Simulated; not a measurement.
# SbSe3: a trial structure relaxed, part 2 of 2

Where does SbSe3 go from the start given, Cu3Au (L1_2) type (Pm-3m, No. 221)?

DFT PBE, scalar-relativistic, plane waves, PAW. The steps go on from the part before.

## Step 4: The relaxation

File input.yaml:

```yaml
crystal:
  lattice:
    - [4.4896571617, 0.0, 0.0]
    - [0.0, 4.4896571617, 0.0]
    - [0.0, 0.0, 4.4896571617]
  atoms:
    - { symbol: Sb, position: [0.0, 0.0, 0.0] }
    - { symbol: Se, position: [0.0, 0.5, 0.5] }
    - { symbol: Se, position: [0.5, 0.0, 0.5] }
    - { symbol: Se, position: [0.5, 0.5, 0.0] }
basis:
  ecutwfc: 420
kpoints:
  mp_grid: { grid: [10, 10, 10] }
hamiltonian:
  xc: pbe
scf:
  occupations: { method: gaussian, width: 0.1 }
output:
  forces: true
  stress: true
  eigenvalues: true
relax:
  adjacent_minimum: "off"
  f_tol: 0.01
  max_steps: 80
  cell: { stress_tol: 0.05 }
```

On the command line:

```sh
$ dft run input.yaml --threads 1 --pin off --max-ram 2560MiB --backend cpu --events-out ev --progress --plain --runs-dir out
```

Log, shortened:

```text
Warning: RAYON_NUM_THREADS=1 ignored (pool sized by the plan → 1); use --threads N
[...]
Pseudopotentials: kind: paw
Pseudopotential: Sb, paw, valence charge 15, recommended cutoff 420 eV (normal), Sb.paw
Pseudopotential: Se, paw, valence charge 16, recommended cutoff 420 eV (normal), Se.paw
Functional definition: PBE
[...]
Crystal: 4 atoms, lattice volume = 90.498 Å³
Basis set: ecut = 420 eV, 1791 PW (Γ), exchange–correlation on 64×64×64 points (8 copies of the dense FFT grid, shifted against one another)
Bands: 38, of which v1, the nominal top of the filled ones, is band 32 counted from 1 (31 counted from 0)
Symmetry: 48 space group operations
Space group: Pm-3m (ITA 221), of the structure as read, at distance tolerance 4.5e-5 Å
k-points: 56 of 1000
[...]
SCF iter   1: F=—  HF=-22889.756161 eV  |F-HF|=—  |Δ(HF+E_count)|=         —  Δρ=1.53e-3  dr2=4.00e-3  ethr=1.77e-3  ⟨swp⟩=7.1  Hψ=8419  notcnv=0
[...]
--- Stress (GPa, compression-positive) ---
       -0.008879       0.000000      -0.000000
       -0.000000      -0.008879      -0.000000
       -0.000000      -0.000000      -0.008879
  P = ⅓ Tr σ = -0.0089 GPa (-0.089 kbar)
--- Band table (eV; the first three rows and the last of 56) ---
[...]
--- Relaxed structure (3 steps of the walk, 3 accepted, 1 SCFs on fresh bases) ---
  F+E_penalty+E_count = -22889.75760016 eV   max|allowed force component| = 9.203e-31 eV/Å   (the final SCF, on the basis selected at the relaxed cell)
  cell:  # Å, volume = 89.3458 Å³
    - [4.470519513946308, -5.7777898331617076e-34, -2.8888949165808538e-34]
    - [-5.7777898331617076e-34, 4.470519513946308, 6.419766481290786e-35]
    - [-3.209883240645393e-35, 6.419766481290786e-35, 4.470519513946308]
  atoms:
    - { symbol: Sb, position: [-1.3405324414423092e-36, 3.4211505015989116e-37, 2.234220735738399e-37] }
    - { symbol: Se, position: [7.596350501503165e-36, 0.5, 0.5] }
    - { symbol: Se, position: [0.5, 1.1869297658568973e-37, 0.5] }
    - { symbol: Se, position: [0.5, 0.5, 2.2342207357322967e-37] }
```

Wall time 44 s (1 thread of Arm Neoverse V1, shared host); peak memory 0.45 GiB.

Relaxation path:

| step | energy from step 1 (eV/cell) | largest force component (eV/Å) | pressure (GPa) | volume (Å³) |
| --- | --- | --- | --- | --- |
| 1 | 0.0000 | 0.0000 | -0.82 | 90.50 |
| 2 | -0.0024 | 0.0000 | 0.45 | 88.72 |
| 3 | -0.0032 | 0.0000 | -0.01 | 89.35 |
| 4 | -0.0030 | 0.0000 | -0.01 | 89.35 |

Step 1 is the start. Step 4 repeats the geometry before it on a plane-wave basis chosen anew for that cell, so its energy need not be comparable with the rows above.

|  | before | after | change |
| --- | --- | --- | --- |
| a (Å) | 4.490 | 4.471 | -0.4 % |
| b (Å) | 4.490 | 4.471 | -0.4 % |
| c (Å) | 4.490 | 4.471 | -0.4 % |
| volume (Å³/atom) | 22.62 | 22.34 | -1.3 % |
| shortest distance (Å) | 3.175 | 3.161 | -0.4 % |
| space group (0.01 Å) | Pm-3m | Pm-3m | same |

Forces and stress were held to the start's 48 operations: a distortion of lower symmetry was not tested.

## Step 5: The same system, input altered

File input.yaml:

```yaml
crystal:
  lattice:
    - [2.3656961, 0.0, 0.0]
    - [0.0, 2.3656961, 0.0]
    - [0.0, 0.0, 2.3656961]
  atoms:
    - { symbol: Sb, position: [0.0, 0.0, 0.0] }
    - { symbol: Se, position: [0.0, 0.5, 0.5] }
    - { symbol: Se, position: [0.5, 0.0, 0.5] }
    - { symbol: Se, position: [0.5, 0.5, 0.0] }
basis:
  ecutwfc: 420
kpoints:
  mp_grid: { grid: [10, 10, 10] }
hamiltonian:
  xc: pbe
scf:
  occupations: { method: gaussian, width: 0.1 }
  max_iter: 80
output:
  forces: true
  eigenvalues: true
  stress: true
```

On the command line:

```sh
$ dft run input.yaml --threads 1 --pin off --max-ram 2560MiB --backend cpu --events-out ev --progress --plain --runs-dir out
```

Log, shortened:

```text
Warning: RAYON_NUM_THREADS=1 ignored (pool sized by the plan → 1); use --threads N
[...]
[... 4 set-up lines as earlier in the session ...]
[...]
Crystal: 4 atoms, lattice volume = 13.240 Å³
Basis set: ecut = 420 eV, 251 PW (Γ), exchange–correlation on 32×32×32 points (8 copies of the dense FFT grid, shifted against one another)
Bands: 38, of which v1, the nominal top of the filled ones, is band 32 counted from 1 (31 counted from 0)
[... 1 set-up line as earlier in the session ...]
Space group: Pm-3m (ITA 221), of the structure as read, at distance tolerance 2.4e-5 Å
k-points: 56 of 1000
[...]
SCF iter   1: F=—  HF=-22779.724389 eV  |F-HF|=—  |Δ(HF+E_count)|=         —  Δρ=2.27e0  dr2=5.08e2  ethr=1.77e-3  ⟨swp⟩=24.2  Hψ=21706  notcnv=0  defer=8
[...]
SCF iter  10: F=-22542.857211 eV  HF=-22542.857211 eV  |F-HF|=7.02e-10  |Δ(HF+E_count)|=   2.96e-8  Δρ=4.17e-6  dr2=1.02e-9  ethr=1.02e-10  ⟨swp⟩=10.0  Hψ=14921  notcnv=0
[...]
SCF converged after 10 iterations
Free energy (F): -22542.857211 eV
[...]
E sigma→0 (E₀):  -22542.854592 eV
Entropy (-TS):   -0.005239 eV (-1.310 meV/atom)
Fermi energy:    91.284195 eV
[...]
--- Forces (eV/Å), atoms counted from 1 ---
  atom   1  Sb    -0.00000000     0.00000000     0.00000000
  atom   2  Se     0.00000000     0.00000000     0.00000000
  atom   3  Se    -0.00000000     0.00000000     0.00000000
  atom   4  Se    -0.00000000    -0.00000000     0.00000000
[...]
--- Stress (GPa, compression-positive) ---
     7966.096705      -0.000000       0.000000
        0.000000    7966.096705       0.000000
        0.000000       0.000000    7966.096705
  P = ⅓ Tr σ = 7966.0967 GPa (79660.967 kbar)
--- Band table (eV; the first three rows and the last of 56) ---
[...]
```

Wall time 7.3 s (1 thread of Arm Neoverse V1, shared host); peak memory 0.31 GiB.

## Step 6: Can this result be trusted?

This run ends as converged. It gives a pressure of 7966 GPa, far from the sound run.

Lengths in ångström are taken as bohr, or scaled as if they were, so every distance is 0.53 of its value. The shortest distance in the input is 1.67 Å, between atoms 1 (Sb) and 2 (Se).

What to do: give the lengths in the unit that the input reads.

```tsv
run	ending	energy change	pressure (GPa)	gap (eV)	force (eV/Å)	cycles	time
step 4	converged	0	0.0	0.00	0.00	-	44 s
altered	converged	+86.73 eV/atom	7966.1	0.00	0.00	10	7.3 s
```

Changing the structure moves the energy by +86.73 eV/atom, and the pressure goes from 0.0 to 7966.1 GPa.

## Step 7: Results

What follows sums up all 2 parts. Changes of volume or cell count from the first structure of part 1.

Formation energies count from the elements, computed with the same settings in runs not shown here.

```
                          quantity                                                                      value
                              cell  a = 4.471 Å, b = 4.471 Å, c = 4.471 Å, α = 90.00°, β = 90.00°, γ = 90.00°
                       space group                                                            Pm-3m (No. 221)
                            volume                                                              22.34 Å³/atom
                   gap on the mesh                                                               none (metal)
formation energy from the elements                                                             +0.495 eV/atom
```

In words: The space group stayed Pm-3m, and from the first guess the volume went from 25.96 to 22.34 Å³/atom. The formation energy of +0.49 eV/atom is positive, so the elements lie lower than this structure; another structure of the compound can lie lower. Spin-orbit coupling is left out for Sb. Spin polarisation is off in the runs that give these values; a magnetic solution could lie lower.
